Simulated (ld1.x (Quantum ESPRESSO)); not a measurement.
# A PAW potential for Ac, from input to tests

Aim: build the potential from the settings below, then test how well it stands in for the atom: other configurations, scattering, ghost states and the plane-wave cutoff that it needs.

Method: ld1.x (Quantum ESPRESSO) 7.5, PBE, scalar-relativistic.

**1. Settings**

The settings as typed:

```
element                 : actinium (Ac, Z = 89)
type                    : PAW
frozen core             : [Xe] 4f14 5d10
valence charge          : 11
reference configuration : 6s2 6p6 6d1 7s2 7p0
partial waves           : 6s (bound): rcut 2.35, rcutus 3.20 bohr; 7s (bound): rcut 2.35, rcutus 3.20 bohr; 6p (bound): rcut 2.95, rcutus 3.80 bohr; 7p (bound, empty): rcut 2.95, rcutus 3.80 bohr; 6d (bound): rcut 3.25, rcutus 4.40 bohr; 6d channel at 0.5 Ry: rcut 3.25, rcutus 4.40 bohr; 5f channel at 0.05 Ry: rcut 2.80, rcutus 3.60 bohr
local potential         : all-electron potential smoothed inside 4.15 bohr (lloc = -1)
core correction         : not asked for
augmentation charge     : BESSEL, radius 2.35 bohr
```

The outer shells as boxes (Hund's rule for the drawing; the calculation is spin-unpolarised):

```
[Xe] core
4f [↑↓][↑↓][↑↓][↑↓][↑↓][↑↓][↑↓]
5d [↑↓][↑↓][↑↓][↑↓][↑↓]
6s [↑↓]
6p [↑↓][↑↓][↑↓]
6d [↑ ][  ][  ][  ][  ]
7s [↑↓]
7p [  ][  ][  ]
```

An earlier all-electron run gives the scale for the radii.

All-electron outer shells of the reference configuration (PBE, scalar-relativistic, ld1.x):

```tsv
shell	level (eV)	outermost node (bohr)	outermost maximum (bohr)
5p	-175.13	0.43	0.75
5d	-80.13	0.45	0.86
6s	-40.59	0.84	1.45
6p	-20.12	0.95	1.75
7s	-3.94	1.90	3.76
6d	-2.25	1.17	2.65
7p	-1.18	2.40	5.20
```

**2. The generation run**

Contents of Ac.in:

```
 &input
   title='Ac', zed=89., rel=1, dft='PBE', iswitch=3,
   config='[Rn] 5f-2 6d1 7s2 7p0',
   nld=4, rlderiv=4.75, eminld=-5.0, emaxld=5.0, deld=0.02
 /
 &inputp
   pseudotype=3, lpaw=.true., tm=.true., lloc=-1, rcloc=4.15,
   nlcc=.false.,
   which_augfun='BESSEL', rmatch_augfun=2.35,
   file_pseudopw='Ac.UPF', file_wfcaegen='ae.wfc', file_wfcncgen='nc.wfc', file_beta='beta', file_chi='chi', file_wfcusgen='us.wfc'
 /
7
6S  1  0   2.00   0.00  2.35  3.20  0.0
7S  2  0   2.00   0.00  2.35  3.20  0.0
6P  2  1   6.00   0.00  2.95  3.80  0.0
7P  3  1   0.00   0.00  2.95  3.80  0.0
6D  3  2   1.00   0.00  3.25  4.40  0.0
6D  3  2   0.00   0.50  3.25  4.40  0.0
5F  4  3  -2.00   0.05  2.80  3.60  0.0
 &test
   configts(1)='6s2 6p6 6d1 7s2 7p0'
 /
```

The run is started by

```
ld1.x < Ac.in > Ac.out
```

The output, Ac.out (without the banner and most projector matrices):

```text
     Program LD1 v.7.5

     !!!!!!!!!!!!!!!!!!! WARNING !!!!!!!!!!!!!!!!!!!!!!!
     Message from routine ld1_readin:
     US requires at least two energies per channel 5F
     !!!!!!!!!!!!!!!!!!!!!!!!!!!!!!!!!!!!!!!!!!!!!!!!!!!
     --------------------------- All-electron run ----------------------------

     Ac
     scalar relativistic calculation

     atomic number is 89.00
     dft =PBE   lsd =0 sic =0 latt =0  beta=0.20 tr2=1.0E-14
     Exchange-correlation= PBE
                           (   1   4   3   4   0   0   0)
     mesh =1289 r(mesh) = 100.62127 a.u. xmin = -7.00 dx = 0.01250
     1 Ry =  13.60569312 eV, c = 137.03599908

     n l     nl                  e(Ry)          e(Ha)          e(eV)
     1 0     1S 1( 2.00)     -7873.5173     -3936.7586   -107124.6601
     2 0     2S 1( 2.00)     -1453.4931      -726.7466    -19775.7817
     2 1     2P 1( 6.00)     -1219.9261      -609.9631    -16597.9405
     3 0     3S 1( 2.00)      -362.4540      -181.2270     -4931.4373
     3 1     3P 1( 6.00)      -297.0770      -148.5385     -4041.9378
     4 0     4S 1( 2.00)       -90.0625       -45.0313     -1225.3629
     4 1     4P 1( 6.00)       -68.6904       -34.3452      -934.5801
     3 2     3D 1(10.00)      -237.6221      -118.8111     -3233.0140
     5 0     5S 1( 2.00)       -19.3143        -9.6571      -262.7838
     5 1     5P 1( 6.00)       -12.8720        -6.4360      -175.1327
     4 2     4D 1(10.00)       -46.2487       -23.1244      -629.2460
     6 0     6S 1( 2.00)        -2.9832        -1.4916       -40.5879
     5 2     5D 1(10.00)        -5.8894        -2.9447       -80.1288
     4 3     4F 1(14.00)       -22.1056       -11.0528      -300.7615
     6 1     6P 1( 6.00)        -1.4789        -0.7394       -20.1211
     6 2     6D 1( 1.00)        -0.1655        -0.0828        -2.2521
     7 0     7S 1( 2.00)        -0.2899        -0.1450        -3.9448
     7 1     7P 1( 0.00)        -0.0870        -0.0435        -1.1843

     final scf error:  8.0E-15 reached in  30 iterations

     Etot =  -51407.762214 Ry,  -25703.881107 Ha, -699438.236826 eV

     Ekin =   59735.427838 Ry,   29867.713919 Ha,  812741.899737 eV
     Encl = -129524.662602 Ry,  -64762.331301 Ha,-1762272.811219 eV
     Eh   =   19271.067127 Ry,    9635.533563 Ha,  262196.225477 eV
     Exc  =    -889.594577 Ry,    -444.797289 Ha,  -12103.550820 eV

     normalization and overlap integrals

     s(1S/1S) =  1.000000  <r> =   0.0143  <r2> =    0.0003  r(max) =   0.0086
     s(2S/2S) =  1.000000  <r> =   0.0602  <r2> =    0.0043  r(max) =   0.0510
     s(2P/2P) =  1.000000  <r> =   0.0556  <r2> =    0.0038  r(max) =   0.0428
     s(3S/3S) =  1.000000  <r> =   0.1552  <r2> =    0.0276  r(max) =   0.1439
     s(3P/3P) =  1.000000  <r> =   0.1588  <r2> =    0.0293  r(max) =   0.1457
     s(4S/4S) =  1.000000  <r> =   0.3376  <r2> =    0.1286  r(max) =   0.3203
     s(4P/4P) =  1.000000  <r> =   0.3625  <r2> =    0.1492  r(max) =   0.3409
     s(3D/3D) =  1.000000  <r> =   0.1442  <r2> =    0.0243  r(max) =   0.1193
     s(5S/5S) =  1.000000  <r> =   0.7140  <r2> =    0.5696  r(max) =   0.6780
     s(5P/5P) =  1.000000  <r> =   0.8047  <r2> =    0.7266  r(max) =   0.7493
     s(4D/4D) =  1.000000  <r> =   0.3773  <r2> =    0.1639  r(max) =   0.3452
     s(6S/6S) =  1.000000  <r> =   1.5994  <r2> =    2.8576  r(max) =   1.4533
     s(5D/5D) =  1.000000  <r> =   0.9607  <r2> =    1.0495  r(max) =   0.8597
     s(4F/4F) =  1.000000  <r> =   0.3787  <r2> =    0.1688  r(max) =   0.3009
     s(6P/6P) =  1.000000  <r> =   1.9756  <r2> =    4.3956  r(max) =   1.7531
     s(6D/6D) =  1.000000  <r> =   3.5567  <r2> =   15.1206  r(max) =   2.6482
     s(7S/7S) =  1.000000  <r> =   4.3386  <r2> =   21.2421  r(max) =   3.7579
     s(7P/7P) =  1.000000  <r> =   6.3304  <r2> =   45.8454  r(max) =   5.2011

     ------------------------ End of All-electron run ------------------------

     --------------------- Generating PAW atomic setup --------------------

      Generating local potential from pseudized AE potential:
      Matching radius rcloc =   4.1500

      Local pseudo, rcloc= 4.102 Estimated cut-off energy=     3.79 Ry

      Computing core charge for PAW:

       r > 1.30 : true rho core
       r < 1.30 : rho core = a sin(br)/r    a=  13.29  b=   2.08

      Integrated core pseudo-charge :  10.60
      Wfc-us  6S rcutus= 3.194  Estimated cut-off energy=     5.79 Ry
      Wfc-us  7S rcutus= 3.194  Estimated cut-off energy=    11.74 Ry
      Wfc-us  6P rcutus= 3.805  Estimated cut-off energy=     6.16 Ry
      Wfc-us  7P rcutus= 3.805  Estimated cut-off energy=    11.52 Ry
      Wfc-us  6D rcutus= 4.421  Estimated cut-off energy=     5.96 Ry
      Wfc-us  6D rcutus= 4.421  Estimated cut-off energy=    10.90 Ry
      Wfc-us  5F rcutus= 3.620  Estimated cut-off energy=    13.02 Ry

     Required augmentation: BESSEL   radius:    2.350000
     Suggested rho cutoff for augmentation:  27.61 Ry

     Estimated PAW energy = -937.452351 Ryd

     The PAW screened D coefficients
    -6.70159    -4.15996     0.00000     0.00000     0.00000     0.00000
     0.00000
    -4.15996    -5.25162     0.00000     0.00000     0.00000     0.00000
     0.00000
     0.00000     0.00000    -2.51594    -1.72502     0.00000     0.00000
     0.00000
     0.00000     0.00000    -1.72502    -3.09532     0.00000     0.00000
     0.00000
     0.00000     0.00000     0.00000     0.00000    -0.54212    -0.81064
     0.00000
     0.00000     0.00000     0.00000     0.00000    -0.81064    -2.12838
     0.00000
     0.00000     0.00000     0.00000     0.00000     0.00000     0.00000
    -0.14910

     The PAW descreened D coefficients (US)
    -5.07278    -1.53769     0.00000     0.00000     0.00000     0.00000
     0.00000
    -1.53769    -2.12486     0.00000     0.00000     0.00000     0.00000
     0.00000
     0.00000     0.00000    -2.83406    -0.88599     0.00000     0.00000
     0.00000
     0.00000     0.00000    -0.88599    -1.49001     0.00000     0.00000
     0.00000
     0.00000     0.00000     0.00000     0.00000    -0.61728    -0.65028
     0.00000
     0.00000     0.00000     0.00000     0.00000    -0.65028    -1.40438
     0.00000
     0.00000     0.00000     0.00000     0.00000     0.00000     0.00000
    -0.43041

     ------------------- End of pseudopotential generation -------------------

     [... the all-electron block is printed once more ...]


     Computing logarithmic derivative in   4.73572
     Computing logarithmic derivative in   4.73572
     Computing the partial wave expansion
     R is outside the sphere for l=    0 j= 0.00
     R is outside the sphere for l=    0 j= 0.00
     R is outside the sphere for l=    1 j= 0.00
     R is outside the sphere for l=    1 j= 0.00
     R is outside the sphere for l=    2 j= 0.00
     R is outside the sphere for l=    2 j= 0.00
     R is outside the sphere for l=    3 j= 0.00

     ---------------------- Testing the pseudopotential ----------------------

     Ac
     scalar relativistic calculation

     atomic number is 89.00   valence charge is 11.00
     dft = SLA  PW   PBX  PBC   lsd =0 sic =0 latt =0  beta=0.20 tr2=1.0E-14
     mesh =1289 r(mesh) = 100.62127 xmin = -7.00 dx = 0.01250

     n l     nl             e AE (Ry)        e PS (Ry)    De AE-PS (Ry)
     1 0     6S   1( 2.00)       -2.98315       -2.98312       -0.00003
     2 1     6P   1( 6.00)       -1.47887       -1.47885       -0.00002
     3 2     6D   1( 1.00)       -0.16552       -0.16551       -0.00001
     2 0     7S   1( 2.00)       -0.28994       -0.28994       -0.00000
     3 1     7P   1( 0.00)       -0.08705       -0.08705        0.00000

     eps = 4.0E-16  iter =  6

     Etot =  -51407.762214 Ry,  -25703.881107 Ha, -699438.236826 eV
     Etotps =  -937.452345 Ry,    -468.726173 Ha,  -12754.688930 eV

     Ekin =     122.064661 Ry,      61.032331 Ha,    1660.774324 eV
     Encl =    -215.854008 Ry,    -107.927004 Ha,   -2936.843397 eV
     Ehrt =      45.931680 Ry,      22.965840 Ha,     624.932348 eV
     Ecxc =    -889.594679 Ry,    -444.797339 Ha,  -12103.552205 eV

     ---------------------- End of pseudopotential test ----------------------
```

It took 1.6 s on 1 thread of Neoverse-V1, shared host. (Generation and the later configuration tests together.)

All-electron and pseudo partial waves u(r) = r·R(r), from the program's wave files:

| r (bohr) | 6d AE | 6d PS | 6s AE | 6s PS |
| --- | --- | --- | --- | --- |
| 0.220 | 0.1119 | 0.0008 | 0.2735 | 0.2099 |
| 0.440 | -0.0008 | 0.0064 | -0.2636 | 0.4036 |
| 0.660 | -0.2342 | 0.0207 | -0.4537 | 0.5667 |
| 0.880 | -0.2162 | 0.0466 | 0.1332 | 0.6883 |
| 1.100 | -0.0595 | 0.0851 | 0.6682 | 0.7619 |
| 1.320 | 0.1238 | 0.1355 | 0.9201 | 0.7862 |
| 1.540 | 0.2832 | 0.1953 | 0.9482 | 0.7648 |
| 1.760 | 0.4040 | 0.2605 | 0.8534 | 0.7056 |
| 1.980 | 0.4865 | 0.3263 | 0.7105 | 0.6195 |
| 2.200 | 0.5368 | 0.3879 | 0.5627 | 0.5186 |
| 2.420 | 0.5623 | 0.4407 | 0.4310 | 0.4151 |
| 2.640 | 0.5699 | 0.4813 | 0.3225 | 0.3189 |
| 2.860 | 0.5651 | 0.5078 | 0.2373 | 0.2370 |
| 3.080 | 0.5519 | 0.5197 | 0.1724 | 0.1725 |
| 3.300 | 0.5332 | 0.5183 | 0.1242 | 0.1242 |
| 3.520 | 0.5111 | 0.5061 | 0.0889 | 0.0889 |
| 3.740 | 0.4869 | 0.4862 | 0.0632 | 0.0632 |
| 3.960 | 0.4615 | 0.4617 | 0.0448 | 0.0448 |
| 4.180 | 0.4354 | 0.4355 | 0.0316 | 0.0316 |
| 4.400 | 0.4092 | 0.4092 | 0.0222 | 0.0222 |
| 4.620 | 0.3832 | 0.3832 | 0.0156 | 0.0156 |
| 4.840 | 0.3577 | 0.3577 | 0.0109 | 0.0109 |
| 5.060 | 0.3330 | 0.3330 | 0.0076 | 0.0076 |
| 5.280 | 0.3092 | 0.3092 | 0.0053 | 0.0053 |
| 5.500 | 0.2865 | 0.2865 | 0.0037 | 0.0037 |
| 5.720 | 0.2649 | 0.2649 | 0.0026 | 0.0026 |

**3. Testing the new file in other configurations**

Contents of Ac.test.in:

```
 &input
   title='Ac', zed=89., rel=1, dft='PBE', iswitch=2,
   config='[Rn] 5f-2 6d1 7s2 7p0'
 /
 &test
   file_pseudo='Ac.UPF', nconf=8,
   configts(1)='6s2 6p6 6d1 7s2 7p0',
   configts(2)='6s2 6p6 6d1 7s1 7p0',
   configts(3)='6s2 6p6 6d1 7s0 7p0',
   configts(4)='6s2 6p6 6d0 7s0 7p0',
   configts(5)='6s2 6p6 6d1 7s1 7p1',
   configts(6)='6s2 6p6 6d2 7s0 7p0',
   configts(7)='6s2 6p6 6d1 7s0 7p2',
   configts(8)='6s2 6p6 6d1 7s0 7p1'
 /
```

The run is started by

```
ld1.x < Ac.test.in > Ac.test.out
```

Ac.test.out, the pseudopotential blocks:

```text
     ---------------------- Testing the pseudopotential ----------------------

     Ac
     scalar relativistic calculation

     atomic number is 89.00   valence charge is 11.00
     dft =SLA  PW   PBX  PBC   lsd =0 sic =0 latt =0  beta=0.20 tr2=1.0E-14
     mesh =1289 r(mesh) = 100.62127 xmin = -7.00 dx = 0.01250

     n l     nl             e AE (Ry)        e PS (Ry)    De AE-PS (Ry)
     1 0     6S   1( 2.00)       -2.98315       -2.98312       -0.00003
     2 1     6P   1( 6.00)       -1.47887       -1.47885       -0.00002
     3 2     6D   1( 1.00)       -0.16552       -0.16551       -0.00001
     2 0     7S   1( 2.00)       -0.28994       -0.28994       -0.00000
     3 1     7P   1( 0.00)       -0.08705       -0.08705        0.00000

     eps = 4.1E-16  iter =  6

     Etot =  -51407.762214 Ry,  -25703.881107 Ha, -699438.236826 eV
     Etotps =  -937.452346 Ry,    -468.726173 Ha,  -12754.688931 eV

     Ekin =     122.064661 Ry,      61.032331 Ha,    1660.774324 eV
     Encl =    -215.854008 Ry,    -107.927004 Ha,   -2936.843397 eV
     Ehrt =      45.931680 Ry,      22.965840 Ha,     624.932348 eV
     Ecxc =    -889.594679 Ry,    -444.797339 Ha,  -12103.552205 eV

     ---------------------- End of pseudopotential test ----------------------
```

7 tests gave no usable energy difference (6s2 6p6 6d1 7s1 7p0; 6s2 6p6 6d1 7s0 7p0; 6s2 6p6 6d0 7s0 7p0; 6s2 6p6 6d1 7s1 7p1; others); the test run stopped with "negative rho".

**4. Scattering by logarithmic derivatives**

Taken from the files of the generation run. The phase is arctan(r·u′/u) with u = r·R, unwrapped, with energies in Ry. A pole is an energy at which the radial function vanishes at the test radius. The pseudo phase is shifted by a multiple of π to meet the all-electron one at the reference energy. Levels narrower than the energy grid can be missing from the poles. The last column is the largest difference on the grid between −1 and +1 Ry.

| channel | radius (bohr) | reference (Ry) | poles AE | poles PS | window around the reference with phases within 0.05 rad (Ry) | largest difference near zero (rad) |
| --- | --- | --- | --- | --- | --- | --- |
| s | 4.74 | -0.29 | -2.99, 0.18, 2.92 | -2.99, 0.19, 3.25 | below 1.1 | 0.032 |
| p | 4.74 | -0.09 | -1.46, 0.87, 3.88 | -1.46, 0.89, 4.83 | below 1.7 | 0.008 |
| d | 4.74 | -0.17 | 0.02, 2.07 | 0.02, 2.21 | below 2.7 | 0.023 |
| f | 4.74 | 0.05 | 0.04, 1.52, 4.01 | 0.04, 2.44 | 0.0 to 0.3 | 1.067 |

Phases (rad) along the scan:

| E (Ry) | f AE | f PS | s AE | s PS |
| --- | --- | --- | --- | --- |
| -5.00 | 1.478 | 1.478 | 1.472 | 1.472 |
| -4.48 | 1.473 | 1.473 | 1.466 | 1.466 |
| -3.96 | 1.467 | 1.467 | 1.458 | 1.458 |
| -3.44 | 1.460 | 1.460 | 1.449 | 1.449 |
| -2.92 | 1.451 | 1.451 | -1.702 | -1.702 |
| -2.40 | 1.440 | 1.440 | -1.722 | -1.722 |
| -1.88 | 1.424 | 1.425 | -1.748 | -1.748 |
| -1.36 | 1.401 | 1.403 | -1.795 | -1.795 |
| -0.84 | 1.363 | 1.366 | -1.927 | -1.927 |
| -0.32 | 1.270 | 1.284 | -3.763 | -3.762 |
| 0.20 | -1.889 | -1.858 | -4.720 | -4.718 |
| 0.72 | -3.631 | -2.564 | -4.900 | -4.889 |
| 1.24 | -4.613 | -4.336 | -5.483 | -5.314 |
| 1.76 | -4.778 | -4.604 | -7.543 | -7.422 |
| 2.28 | -5.001 | -4.694 | -7.764 | -7.726 |
| 2.80 | -7.321 | -4.749 | -7.841 | -7.811 |
| 3.32 | -7.745 | -4.803 | -7.895 | -7.860 |
| 3.84 | -7.834 | -4.883 | -7.960 | -7.901 |
| 4.36 | -7.891 | -5.116 | -8.117 | -7.951 |
| 4.88 | -7.964 | -6.984 | -10.020 | -8.045 |

**5. Cutoff and ghost test in a Bessel basis**

This step uses the generator's waves and projectors in a separate script. Basis: spherical Bessel functions vanishing at 20 bohr, q² up to the cutoff; potential fixed at the reference.

All-electron valence levels (Ry): 6s -2.9832, 7s -0.2899, 6p -1.4789, 7p -0.0871, 6d -0.1655. The lowest levels of each channel (Ry) by cutoff; the last column sums, over occupied levels, occupation times the distance from the level at 400 Ry. A positive value at high cutoff is not a bound level.

| cutoff (Ry) | s #1 | s #2 | p #1 | p #2 | d #1 | f #1 | Σ f·Δε (mRy) |
| --- | --- | --- | --- | --- | --- | --- | --- |
| 8 | -2.9829 | -0.2849 | -1.4787 | -0.0821 | -0.1655 | 0.0103 | 11.5 |
| 10 | -2.9831 | -0.2894 | -1.4788 | -0.0864 | -0.1655 | 0.0058 | 1.3 |
| 12 | -2.9831 | -0.2896 | -1.4788 | -0.0865 | -0.1655 | 0.0056 | 0.9 |
| 15 | -2.9831 | -0.2897 | -1.4789 | -0.0869 | -0.1655 | 0.0055 | 0.5 |
| 18 | -2.9831 | -0.2899 | -1.4789 | -0.0869 | -0.1655 | 0.0055 | 0.1 |
| 400 | -2.9832 | -0.2899 | -1.4789 | -0.0870 | -0.1655 | 0.0055 | 0.0 |

The sum stays within 10 mRy from 10 Ry and within 1 mRy from 12 Ry. The sum leaves out empty levels, which can need more. Ghost test: no level below the all-electron spectrum of its channel (s, p, d, f tested).

**6. What came out**

```
                                                quantity                        value
               cutoffs for 10 and 1 mRy, occupied levels              10 Ry and 12 Ry
                                            bound ghosts                   none found
                                     configuration tests  no usable energy difference
largest phase difference near zero energy, channels read                    1.067 rad
         lowest eigenvalue of the overlap (Bessel basis)                    0.023 (p)
```

The test run broke off, so later configurations gave nothing; no test gave an energy difference. The potential is soft on the atom at that tolerance: the looser tolerance needs 10 Ry. The slowest occupied level is 7s: taken alone it needs 10 Ry to come within 1 mRy, against 6 Ry or less for 6s. The Bessel-basis test finds no level below the valence levels. Of the channels read, f scatters worst near zero energy, by up to 1.07 rad.
